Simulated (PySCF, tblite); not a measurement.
# C₇H₇F: changes of charge, part 3 of 4

tblite 0.8.0 and PySCF 2.14.0. Atoms count from 0. Earlier steps stand in the parts before.

## (23) Changes of charge: PBE0-D3(BJ)/pcseg-2

This step combines the energies above: geometries from PBE0-D3(BJ)/def2-SVP, zero-point and thermal terms from PBE0-D3(BJ)/def2-SVP.

What the job is given:

```
{"job": {"kind": "rx", "dirs": [1], "geom": {"xc": "PBE0", "basis": "def2-SVP", "d3": "d3bj", "grid": 1}, "hess": 1, "level": {"xc": "PBE0", "basis": "pcseg-2", "d3": "d3bj", "solvents": ["dimethylsulfoxide"]}}, "charge": 0, "multiplicity": 1}
C      2.225427    -0.243926    -0.134494
C      0.736522    -0.074809    -0.036219
C     -0.103573    -1.185415     0.117565
C     -1.486449    -1.046532     0.191206
C     -2.039292     0.225842     0.111685
F     -3.362783     0.368703     0.190476
C     -1.240308     1.350300    -0.041724
C      0.142132     1.189435    -0.113481
H      2.598437    -0.968693     0.604768
H      2.519454    -0.615366    -1.130293
H      2.750153     0.707772     0.029803
H      0.334100    -2.185355     0.184408
H     -2.144067    -1.909082     0.313914
H     -1.706461     2.335635    -0.098509
H      0.774610     2.073695    -0.229764
```

Output (the driver's rows laid out field by field):

```text
ionisation and electron attachment, PBE0-D3(BJ)/pcseg-2 // PBE0-D3(BJ)/def2-SVP

row 1
  change                  oxidation
  charge                  1
  multiplicity            2
  vertical_ev             8.7528
  vertical_s2             0.761
  formula                 C7H7F
  smiles                  C[C]1C=CC(=[F+])C=C1
  kept                    yes
  pieces                  1
  point_group             C1
  adiabatic_electronic_ev 8.5674
  adiabatic_ev            8.5334
  free_energy_ev          8.5068
  s2                      0.762
  bonds_moved             4 5 1.334 1.288; 1 2 1.401 1.438; 1 7 1.399 1.434; 4 6 1.388 1.421
  spin_on                 1 C 0.382; 4 C 0.317; 5 F 0.085
  charge_moved            1 C 0.162; 4 C 0.141; 5 F 0.12
  vertical_back_ev        8.3185
  relaxation_parent_ev    0.2489
  relaxation_ion_ev       0.1853
  reorganisation_ev       0.4342
  solution                solvent dimethylsulfoxide, absolute_potential_v 6.3582, solvation_parent_kj -13.56, solvation_ion_kj -220.87
```

It took 5.5 min on 1 thread of Intel Xeon Platinum 8259CL at 2.50GHz, shared host; peak memory 1.5 GiB.

Energy taken up on oxidation, or given off on reduction (eV; adiabatic with zero-point energy):

| change | product | vertical | adiabatic | free energy | reorganisation | ⟨S²⟩ |
| --- | --- | --- | --- | --- | --- | --- |
| oxidation (multiplicity 2) | C[C]1C=CC(=[F+])C=C1 | 8.75 | 8.53 | 8.51 | 0.43 | 0.76 |

On oxidation to multiplicity 2 charge changes most on C1 (+0.16 e), C4 (+0.14 e), F5 (+0.12 e); the spin sits on C1 (0.38), C4 (0.32), F5 (0.09); the bond C4–F5 goes from 1.334 to 1.288 Å; the absolute potential is 6.36 V in dimethylsulfoxide.

## (24) Single point (C7H7F): BP86-D3(BJ)/6-31G

Geometry: PBE0-D3(BJ)/def2-SVP.

Settings changed since step 23:

```diff
@@ -1,2 +1,2 @@
-{"job": {"kind": "rx", "dirs": [1], "geom": {"xc": "PBE0", "basis": "def2-SVP", "d3": "d3bj", "grid": 1}, "hess": 1, "level": {"xc": "PBE0", "basis": "pcseg-2", "d3": "d3bj", "solvents": ["dimethylsulfoxide"]}}, "charge": 0, "multiplicity": 1}
+{"job": {"kind": "sp", "xc": "BP86", "basis": "6-31G", "d3": "d3bj", "grid": 2}, "charge": 0, "multiplicity": 1}
 C      2.225427    -0.243926    -0.134494
```

The log of the run:

```text
coarse grid: 13032 points
cycle   1  E = -370.7169939329  dE =  1.065e+00  |g| = 6.274e-01  |ddm| = 3.973e+00
cycle   2  E = -370.5984021540  dE =  1.186e-01  |g| = 9.673e-01  |ddm| = 1.844e+00
cycle   3  E = -370.8004967607  dE = -2.021e-01  |g| = 1.933e-01  |ddm| = 1.177e+00
cycle   4  E = -370.8113293422  dE = -1.083e-02  |g| = 4.955e-02  |ddm| = 2.888e-01
cycle   5  E = -370.8119603374  dE = -6.310e-04  |g| = 2.209e-02  |ddm| = 7.732e-02
cycle   6  E = -370.8120824767  dE = -1.221e-04  |g| = 3.226e-03  |ddm| = 3.442e-02
cycle   7  E = -370.8120843497  dE = -1.873e-06  |g| = 1.577e-03  |ddm| = 4.948e-03
final grid: 127664 points
cycle   8  E = -370.7368707923  dE = -2.198e-05  |g| = 7.425e-03  |ddm| = 3.451e-02
cycle   9  E = -370.7368439314  dE =  2.686e-05  |g| = 1.302e-02  |ddm| = 2.302e-02
cycle  10  E = -370.7368833975  dE = -3.947e-05  |g| = 2.085e-03  |ddm| = 1.707e-02
cycle  11  E = -370.7368844668  dE = -1.069e-06  |g| = 3.759e-04  |ddm| = 2.775e-03
cycle  12  E = -370.7368844931  dE = -2.628e-08  |g| = 1.480e-04  |ddm| = 5.888e-04
cycle  13  E = -370.7368845121  dE = -1.904e-08  |g| = 3.373e-05  |ddm| = 2.338e-04
cycle  14  E = -370.7368845124  dE = -3.167e-10  |g| = 5.754e-06  |ddm| = 4.363e-05
converged SCF energy = -370.7368845124
```

It took 14 s on 1 thread of Intel Xeon Platinum 8259CL at 2.50GHz, shared host; peak memory 0.94 GiB.

## (25) Single point (C7H7F+ (doublet)): BP86-D3(BJ)/6-31G

Geometry: PBE0-D3(BJ)/def2-SVP, that of another charge or spin state.

Settings changed since step 24:

```diff
@@ -1,2 +1,2 @@
-{"job": {"kind": "sp", "xc": "BP86", "basis": "6-31G", "d3": "d3bj", "grid": 2}, "charge": 0, "multiplicity": 1}
+{"job": {"kind": "sp", "xc": "BP86", "basis": "6-31G", "d3": "d3bj", "grid": 2}, "charge": 1, "multiplicity": 2}
 C      2.225427    -0.243926    -0.134494
```

The log of the run:

```text
final grid: 127664 points
cycle   1  E = -370.4215692189  dE =  1.800e-09  |g| = 6.565e-05  |ddm| = 1.320e-04
converged SCF energy = -370.4215692189
```

It took 34 s on 1 thread of Intel Xeon Platinum 8259CL at 2.50GHz, shared host; peak memory 0.94 GiB.

## (26) Single point (C₇H₇F): BP86-D3(BJ)/6-31G

Geometry: PBE0-D3(BJ)/def2-SVP, that of another charge or spin state.

What the job is given:

```
{"job": {"kind": "sp", "xc": "BP86", "basis": "6-31G", "d3": "d3bj", "grid": 2}, "charge": 0, "multiplicity": 1}
C      2.166535    -0.257553    -0.370078
C      0.730227    -0.072810    -0.111653
C     -0.110183    -1.214930     0.124396
C     -1.451187    -1.066464     0.344454
C     -1.990284     0.247105     0.331548
F     -3.253702     0.397890     0.534459
C     -1.197029     1.403256     0.102152
C      0.142968     1.235144    -0.116266
H      2.599450    -1.032339     0.283474
H      2.291639    -0.647598    -1.402589
H      2.740196     0.674299    -0.294512
H      0.339621    -2.210890     0.128627
H     -2.118225    -1.911749     0.528519
H     -1.677496     2.384359     0.107708
H      0.783388     2.102111    -0.294158
```

The log of the run:

```text
coarse grid: 13032 points
cycle   1  E = -370.7020561236  dE =  1.081e+00  |g| = 6.353e-01  |ddm| = 3.978e+00
cycle   2  E = -370.5725149956  dE =  1.295e-01  |g| = 9.739e-01  |ddm| = 1.776e+00
cycle   3  E = -370.7846921822  dE = -2.122e-01  |g| = 2.205e-01  |ddm| = 1.171e+00
cycle   4  E = -370.7996829625  dE = -1.499e-02  |g| = 5.295e-02  |ddm| = 3.392e-01
cycle   5  E = -370.8003803307  dE = -6.974e-04  |g| = 2.257e-02  |ddm| = 8.232e-02
cycle   6  E = -370.8005036459  dE = -1.233e-04  |g| = 2.994e-03  |ddm| = 3.503e-02
cycle   7  E = -370.8005052382  dE = -1.592e-06  |g| = 1.546e-03  |ddm| = 4.155e-03
final grid: 127664 points
cycle   8  E = -370.7255868728  dE = -2.298e-05  |g| = 6.749e-03  |ddm| = 3.405e-02
cycle   9  E = -370.7255659201  dE =  2.095e-05  |g| = 1.140e-02  |ddm| = 1.916e-02
cycle  10  E = -370.7255973549  dE = -3.143e-05  |g| = 2.150e-03  |ddm| = 1.425e-02
cycle  11  E = -370.7255984983  dE = -1.143e-06  |g| = 3.872e-04  |ddm| = 2.852e-03
cycle  12  E = -370.7255985566  dE = -5.831e-08  |g| = 1.511e-04  |ddm| = 6.018e-04
cycle  13  E = -370.7255985901  dE = -3.344e-08  |g| = 3.321e-05  |ddm| = 2.447e-04
cycle  14  E = -370.7255985904  dE = -3.117e-10  |g| = 5.191e-06  |ddm| = 4.325e-05
converged SCF energy = -370.7255985904
```

Wall time 14 s (1 thread of Intel Xeon Platinum 8259CL at 2.50GHz, shared host); peak memory 0.93 GiB.

## (27) Single point (C7H7F+ (doublet), C[C]1C=CC(=[F+])C=C1): BP86-D3(BJ)/6-31G

Geometry: PBE0-D3(BJ)/def2-SVP.

Settings changed since step 26:

```diff
@@ -1,2 +1,2 @@
-{"job": {"kind": "sp", "xc": "BP86", "basis": "6-31G", "d3": "d3bj", "grid": 2}, "charge": 0, "multiplicity": 1}
+{"job": {"kind": "sp", "xc": "BP86", "basis": "6-31G", "d3": "d3bj", "grid": 2}, "charge": 1, "multiplicity": 2}
 C      2.166535    -0.257553    -0.370078
```

The log of the run:

```text
final grid: 127664 points
cycle   1  E = -370.3707120597  dE =  2.415e-02  |g| = 2.951e-01  |ddm| = 7.954e-01
cycle   2  E = -370.3225401563  dE =  4.817e-02  |g| = 4.088e-01  |ddm| = 9.831e-01
cycle   3  E = -370.4225775259  dE = -1.000e-01  |g| = 5.303e-02  |ddm| = 5.942e-01
cycle   4  E = -370.4236594680  dE = -1.082e-03  |g| = 2.705e-02  |ddm| = 7.547e-02
cycle   5  E = -370.4239459954  dE = -2.865e-04  |g| = 1.812e-02  |ddm| = 4.785e-02
cycle   6  E = -370.4241484804  dE = -2.025e-04  |g| = 3.750e-03  |ddm| = 2.121e-02
cycle   7  E = -370.4241537592  dE = -5.279e-06  |g| = 1.369e-03  |ddm| = 4.939e-03
cycle   8  E = -370.4241544993  dE = -7.401e-07  |g| = 4.306e-04  |ddm| = 1.916e-03
cycle   9  E = -370.4241546062  dE = -1.069e-07  |g| = 2.045e-04  |ddm| = 6.745e-04
cycle  10  E = -370.4241546090  dE = -2.777e-09  |g| = 8.254e-05  |ddm| = 4.016e-04
converged SCF energy = -370.4241546090
```

Wall time 14 s (1 thread of Intel Xeon Platinum 8259CL at 2.50GHz, shared host); peak memory 0.51 GiB.

## (28) Single point (C7H7F): BP86-D3(BJ)/6-31G in tetrahydrofuran

Geometry: PBE0-D3(BJ)/def2-SVP.

What the job is given:

```
{"job": {"kind": "sp", "xc": "BP86", "basis": "6-31G", "d3": "d3bj", "grid": 2, "solvent": "tetrahydrofuran"}, "charge": 0, "multiplicity": 1}
C      2.225427    -0.243926    -0.134494
C      0.736522    -0.074809    -0.036219
C     -0.103573    -1.185415     0.117565
C     -1.486449    -1.046532     0.191206
C     -2.039292     0.225842     0.111685
F     -3.362783     0.368703     0.190476
C     -1.240308     1.350300    -0.041724
C      0.142132     1.189435    -0.113481
H      2.598437    -0.968693     0.604768
H      2.519454    -0.615366    -1.130293
H      2.750153     0.707772     0.029803
H      0.334100    -2.185355     0.184408
H     -2.144067    -1.909082     0.313914
H     -1.706461     2.335635    -0.098509
H      0.774610     2.073695    -0.229764
```

The log of the run:

```text
final grid: 127664 points
cycle   1  E = -370.7405113111  dE = -1.945e-04  |g| = 2.264e-02  |ddm| = 1.405e-01
cycle   2  E = -370.7402774008  dE =  2.339e-04  |g| = 3.777e-02  |ddm| = 8.686e-02
cycle   3  E = -370.7406473540  dE = -3.700e-04  |g| = 7.339e-03  |ddm| = 5.207e-02
cycle   4  E = -370.7406627950  dE = -1.544e-05  |g| = 1.258e-03  |ddm| = 1.087e-02
cycle   5  E = -370.7406633107  dE = -5.157e-07  |g| = 6.025e-04  |ddm| = 1.961e-03
cycle   6  E = -370.7406633926  dE = -8.190e-08  |g| = 4.409e-05  |ddm| = 7.438e-04
cycle   7  E = -370.7406633929  dE = -2.630e-10  |g| = 2.839e-05  |ddm| = 6.081e-05
converged SCF energy = -370.7406633929
```

It took 5.3 s on 1 thread of Intel Xeon Platinum 8259CL at 2.50GHz, shared host; peak memory 0.69 GiB.

## (29) Single point (C₇H₇F+ (doublet), C[C]1C=CC(=[F+])C=C1): BP86-D3(BJ)/6-31G in tetrahydrofuran

Geometry: PBE0-D3(BJ)/def2-SVP.

What the job is given:

```
{"job": {"kind": "sp", "xc": "BP86", "basis": "6-31G", "d3": "d3bj", "grid": 2, "solvent": "tetrahydrofuran"}, "charge": 1, "multiplicity": 2}
C      2.166535    -0.257553    -0.370078
C      0.730227    -0.072810    -0.111653
C     -0.110183    -1.214930     0.124396
C     -1.451187    -1.066464     0.344454
C     -1.990284     0.247105     0.331548
F     -3.253702     0.397890     0.534459
C     -1.197029     1.403256     0.102152
C      0.142968     1.235144    -0.116266
H      2.599450    -1.032339     0.283474
H      2.291639    -0.647598    -1.402589
H      2.740196     0.674299    -0.294512
H      0.339621    -2.210890     0.128627
H     -2.118225    -1.911749     0.528519
H     -1.677496     2.384359     0.107708
H      0.783388     2.102111    -0.294158
```

The log of the run:

```text
final grid: 127664 points
cycle   1  E = -370.4974942708  dE =  1.801e-04  |g| = 3.065e-02  |ddm| = 1.008e-01
cycle   2  E = -370.4948272045  dE =  2.667e-03  |g| = 8.127e-02  |ddm| = 1.284e-01
cycle   3  E = -370.4979399007  dE = -3.113e-03  |g| = 5.415e-03  |ddm| = 8.713e-02
cycle   4  E = -370.4979521976  dE = -1.230e-05  |g| = 1.628e-03  |ddm| = 6.103e-03
cycle   5  E = -370.4979541243  dE = -1.927e-06  |g| = 2.238e-04  |ddm| = 2.473e-03
cycle   6  E = -370.4979541276  dE = -3.279e-09  |g| = 9.695e-05  |ddm| = 2.947e-04
converged SCF energy = -370.4979541276
```

Wall time 6.9 s (1 thread of Intel Xeon Platinum 8259CL at 2.50GHz, shared host); peak memory 0.69 GiB.

## (30) Changes of charge: BP86-D3(BJ)/6-31G

This step combines the energies above: geometries from PBE0-D3(BJ)/def2-SVP, zero-point and thermal terms from PBE0-D3(BJ)/def2-SVP.

What the job is given:

```
{"job": {"kind": "rx", "dirs": [1], "geom": {"xc": "PBE0", "basis": "def2-SVP", "d3": "d3bj", "grid": 1}, "hess": 1, "level": {"xc": "BP86", "basis": "6-31G", "d3": "d3bj", "solvents": ["tetrahydrofuran"]}}, "charge": 0, "multiplicity": 1}
C      2.225427    -0.243926    -0.134494
C      0.736522    -0.074809    -0.036219
C     -0.103573    -1.185415     0.117565
C     -1.486449    -1.046532     0.191206
C     -2.039292     0.225842     0.111685
F     -3.362783     0.368703     0.190476
C     -1.240308     1.350300    -0.041724
C      0.142132     1.189435    -0.113481
H      2.598437    -0.968693     0.604768
H      2.519454    -0.615366    -1.130293
H      2.750153     0.707772     0.029803
H      0.334100    -2.185355     0.184408
H     -2.144067    -1.909082     0.313914
H     -1.706461     2.335635    -0.098509
H      0.774610     2.073695    -0.229764
```

Output (the driver's rows laid out field by field):

```text
ionisation and electron attachment, BP86-D3(BJ)/6-31G // PBE0-D3(BJ)/def2-SVP

row 1
  change                  oxidation
  charge                  1
  multiplicity            2
  vertical_ev             8.5802
  vertical_s2             0.753
  formula                 C7H7F
  smiles                  C[C]1C=CC(=[F+])C=C1
  kept                    yes
  pieces                  1
  point_group             C1
  adiabatic_electronic_ev 8.5098
  adiabatic_ev            8.4758
  free_energy_ev          8.4491
  s2                      0.753
  bonds_moved             4 5 1.334 1.288; 1 2 1.401 1.438; 1 7 1.399 1.434; 4 6 1.388 1.421
  spin_on                 1 C 0.333; 4 C 0.272; 5 F 0.111
  charge_moved            1 C 0.138; 5 F 0.134; 4 C 0.116
  vertical_back_ev        8.2027
  relaxation_parent_ev    0.3071
  relaxation_ion_ev       0.0704
  reorganisation_ev       0.3775
  solution                solvent tetrahydrofuran, absolute_potential_v 6.5438, solvation_parent_kj -9.92, solvation_ion_kj -193.76
```

Wall time 89 s (1 thread of Intel Xeon Platinum 8259CL at 2.50GHz, shared host); peak memory 0.69 GiB.

Energy taken up on oxidation, or given off on reduction (eV; adiabatic with zero-point energy):

| change | product | vertical | adiabatic | free energy | reorganisation | ⟨S²⟩ |
| --- | --- | --- | --- | --- | --- | --- |
| oxidation (multiplicity 2) | C[C]1C=CC(=[F+])C=C1 | 8.58 | 8.48 | 8.45 | 0.38 | 0.75 |

On oxidation to multiplicity 2 charge changes most on C1 (+0.14 e), F5 (+0.13 e), C4 (+0.12 e); the spin sits on C1 (0.33), C4 (0.27), F5 (0.11); the bond C4–F5 goes from 1.334 to 1.288 Å; the absolute potential is 6.54 V in tetrahydrofuran.

## (31) Single point (C₇H₇F): LC-wPBE/aug-pcseg-1

Geometry: PBE0-D3(BJ)/def2-SVP.

Settings changed since step 30:

```diff
@@ -1,2 +1,2 @@
-{"job": {"kind": "rx", "dirs": [1], "geom": {"xc": "PBE0", "basis": "def2-SVP", "d3": "d3bj", "grid": 1}, "hess": 1, "level": {"xc": "BP86", "basis": "6-31G", "d3": "d3bj", "solvents": ["tetrahydrofuran"]}}, "charge": 0, "multiplicity": 1}
+{"job": {"kind": "sp", "xc": "LC-wPBE", "basis": "aug-pcseg-1", "grid": 2}, "charge": 0, "multiplicity": 1}
 C      2.225427    -0.243926    -0.134494
```

The log of the run:

```text
coarse grid: 13032 points
cycle   1  E = -370.3748030251  dE =  1.756e+00  |g| = 4.564e-01  |ddm| = 1.724e+01
cycle   2  E = -370.3984359658  dE = -2.363e-02  |g| = 4.076e-01  |ddm| = 7.622e+00
cycle   3  E = -370.4254153475  dE = -2.698e-02  |g| = 6.225e-02  |ddm| = 4.570e+00
cycle   4  E = -370.4262015665  dE = -7.862e-04  |g| = 2.157e-02  |ddm| = 5.212e-01
cycle   5  E = -370.4263134758  dE = -1.119e-04  |g| = 6.057e-03  |ddm| = 1.785e-01
cycle   6  E = -370.4263170379  dE = -3.562e-06  |g| = 8.420e-04  |ddm| = 3.413e-02
final grid: 127664 points
cycle   7  E = -370.4944903310  dE = -4.619e-05  |g| = 8.685e-03  |ddm| = 4.282e-01
cycle   8  E = -370.4944873019  dE =  3.029e-06  |g| = 9.748e-03  |ddm| = 1.763e-01
cycle   9  E = -370.4945032349  dE = -1.593e-05  |g| = 4.260e-04  |ddm| = 8.446e-02
cycle  10  E = -370.4945032792  dE = -4.425e-08  |g| = 1.874e-04  |ddm| = 3.384e-03
cycle  11  E = -370.4945032882  dE = -9.018e-09  |g| = 4.677e-05  |ddm| = 1.269e-03
converged SCF energy = -370.4945032882
```

Run time: 43 s. Hardware: 1 thread of Intel Xeon Platinum 8259CL at 2.50GHz, shared host; peak memory 0.89 GiB.

## (32) Single point (C₇H₇F+ (doublet)): LC-wPBE/aug-pcseg-1

Geometry: PBE0-D3(BJ)/def2-SVP, that of another charge or spin state.

Settings changed since step 31:

```diff
@@ -1,2 +1,2 @@
-{"job": {"kind": "sp", "xc": "LC-wPBE", "basis": "aug-pcseg-1", "grid": 2}, "charge": 0, "multiplicity": 1}
+{"job": {"kind": "sp", "xc": "LC-wPBE", "basis": "aug-pcseg-1", "grid": 2}, "charge": 1, "multiplicity": 2}
 C      2.225427    -0.243926    -0.134494
```

The log of the run:

```text
final grid: 127664 points
cycle   1  E = -370.1545000855  dE = -2.479e-02  |g| = 1.463e-01  |ddm| = 1.990e+00
cycle   2  E = -370.1609637801  dE = -6.464e-03  |g| = 1.018e-01  |ddm| = 1.695e+00
cycle   3  E = -370.1659527371  dE = -4.989e-03  |g| = 1.844e-02  |ddm| = 7.032e-01
cycle   4  E = -370.1661703167  dE = -2.176e-04  |g| = 8.290e-03  |ddm| = 1.671e-01
cycle   5  E = -370.1662947469  dE = -1.244e-04  |g| = 3.352e-03  |ddm| = 8.029e-02
cycle   6  E = -370.1663117774  dE = -1.703e-05  |g| = 1.171e-03  |ddm| = 2.648e-02
cycle   7  E = -370.1663134212  dE = -1.644e-06  |g| = 5.387e-04  |ddm| = 1.348e-02
cycle   8  E = -370.1663136366  dE = -2.154e-07  |g| = 1.873e-04  |ddm| = 3.651e-03
cycle   9  E = -370.1663136829  dE = -4.628e-08  |g| = 7.890e-05  |ddm| = 1.430e-03
cycle  10  E = -370.1663137261  dE = -4.320e-08  |g| = 5.506e-05  |ddm| = 7.000e-04
cycle  11  E = -370.1663137412  dE = -1.511e-08  |g| = 4.222e-05  |ddm| = 5.828e-04
cycle  12  E = -370.1663137562  dE = -1.504e-08  |g| = 3.219e-05  |ddm| = 6.643e-04
cycle  13  E = -370.1663137769  dE = -2.072e-08  |g| = 1.946e-05  |ddm| = 1.037e-03
cycle  14  E = -370.1663137821  dE = -5.131e-09  |g| = 1.547e-05  |ddm| = 5.476e-04
converged SCF energy = -370.1663137821
```

Run time: 81 s. Hardware: 1 thread of Intel Xeon Platinum 8259CL at 2.50GHz, shared host; peak memory 1.2 GiB.

## (33) Single point (C7H7F): LC-wPBE/aug-pcseg-1

Geometry: PBE0-D3(BJ)/def2-SVP, that of another charge or spin state.

What the job is given:

```
{"job": {"kind": "sp", "xc": "LC-wPBE", "basis": "aug-pcseg-1", "grid": 2}, "charge": 0, "multiplicity": 1}
C      2.166535    -0.257553    -0.370078
C      0.730227    -0.072810    -0.111653
C     -0.110183    -1.214930     0.124396
C     -1.451187    -1.066464     0.344454
C     -1.990284     0.247105     0.331548
F     -3.253702     0.397890     0.534459
C     -1.197029     1.403256     0.102152
C      0.142968     1.235144    -0.116266
H      2.599450    -1.032339     0.283474
H      2.291639    -0.647598    -1.402589
H      2.740196     0.674299    -0.294512
H      0.339621    -2.210890     0.128627
H     -2.118225    -1.911749     0.528519
H     -1.677496     2.384359     0.107708
H      0.783388     2.102111    -0.294158
```

The log of the run:

```text
coarse grid: 13032 points
cycle   1  E = -370.3637867074  dE =  1.758e+00  |g| = 4.573e-01  |ddm| = 1.657e+01
cycle   2  E = -370.3893411258  dE = -2.555e-02  |g| = 3.911e-01  |ddm| = 6.951e+00
cycle   3  E = -370.4148683737  dE = -2.553e-02  |g| = 6.013e-02  |ddm| = 4.157e+00
cycle   4  E = -370.4156379549  dE = -7.696e-04  |g| = 2.100e-02  |ddm| = 5.124e-01
cycle   5  E = -370.4157401917  dE = -1.022e-04  |g| = 6.222e-03  |ddm| = 1.790e-01
cycle   6  E = -370.4157466263  dE = -6.435e-06  |g| = 8.637e-04  |ddm| = 3.206e-02
final grid: 127664 points
cycle   7  E = -370.4841903101  dE = -4.549e-05  |g| = 8.330e-03  |ddm| = 4.056e-01
cycle   8  E = -370.4841878483  dE =  2.462e-06  |g| = 9.165e-03  |ddm| = 1.612e-01
cycle   9  E = -370.4842013446  dE = -1.350e-05  |g| = 3.947e-04  |ddm| = 7.789e-02
cycle  10  E = -370.4842013839  dE = -3.925e-08  |g| = 1.667e-04  |ddm| = 3.276e-03
cycle  11  E = -370.4842013922  dE = -8.312e-09  |g| = 3.127e-05  |ddm| = 1.184e-03
converged SCF energy = -370.4842013922
```

Wall time 43 s (1 thread of Intel Xeon Platinum 8259CL at 2.50GHz, shared host); peak memory 0.9 GiB.

## (34) Single point (C7H7F+ (doublet), C[C]1C=CC(=[F+])C=C1): LC-wPBE/aug-pcseg-1

Geometry: PBE0-D3(BJ)/def2-SVP.

Settings changed since step 33:

```diff
@@ -1,2 +1,2 @@
-{"job": {"kind": "sp", "xc": "LC-wPBE", "basis": "aug-pcseg-1", "grid": 2}, "charge": 0, "multiplicity": 1}
+{"job": {"kind": "sp", "xc": "LC-wPBE", "basis": "aug-pcseg-1", "grid": 2}, "charge": 1, "multiplicity": 2}
 C      2.166535    -0.257553    -0.370078
```

The log of the run:

```text
final grid: 127664 points
cycle   1  E = -370.1616460324  dE = -2.441e-02  |g| = 1.469e-01  |ddm| = 1.871e+00
cycle   2  E = -370.1680236391  dE = -6.378e-03  |g| = 1.030e-01  |ddm| = 1.565e+00
cycle   3  E = -370.1731787314  dE = -5.155e-03  |g| = 1.743e-02  |ddm| = 6.428e-01
cycle   4  E = -370.1733942724  dE = -2.155e-04  |g| = 8.044e-03  |ddm| = 1.531e-01
cycle   5  E = -370.1735195872  dE = -1.253e-04  |g| = 3.374e-03  |ddm| = 8.172e-02
cycle   6  E = -370.1735358715  dE = -1.628e-05  |g| = 1.169e-03  |ddm| = 2.698e-02
cycle   7  E = -370.1735375520  dE = -1.680e-06  |g| = 4.619e-04  |ddm| = 1.358e-02
cycle   8  E = -370.1735377065  dE = -1.545e-07  |g| = 1.834e-04  |ddm| = 3.253e-03
cycle   9  E = -370.1735377364  dE = -2.988e-08  |g| = 5.779e-05  |ddm| = 1.224e-03
cycle  10  E = -370.1735377440  dE = -7.667e-09  |g| = 3.178e-05  |ddm| = 5.441e-04
converged SCF energy = -370.1735377440
```

Run time: 60 s. Hardware: 1 thread of Intel Xeon Platinum 8259CL at 2.50GHz, shared host; peak memory 1.2 GiB.

[end of part 3 of 4]
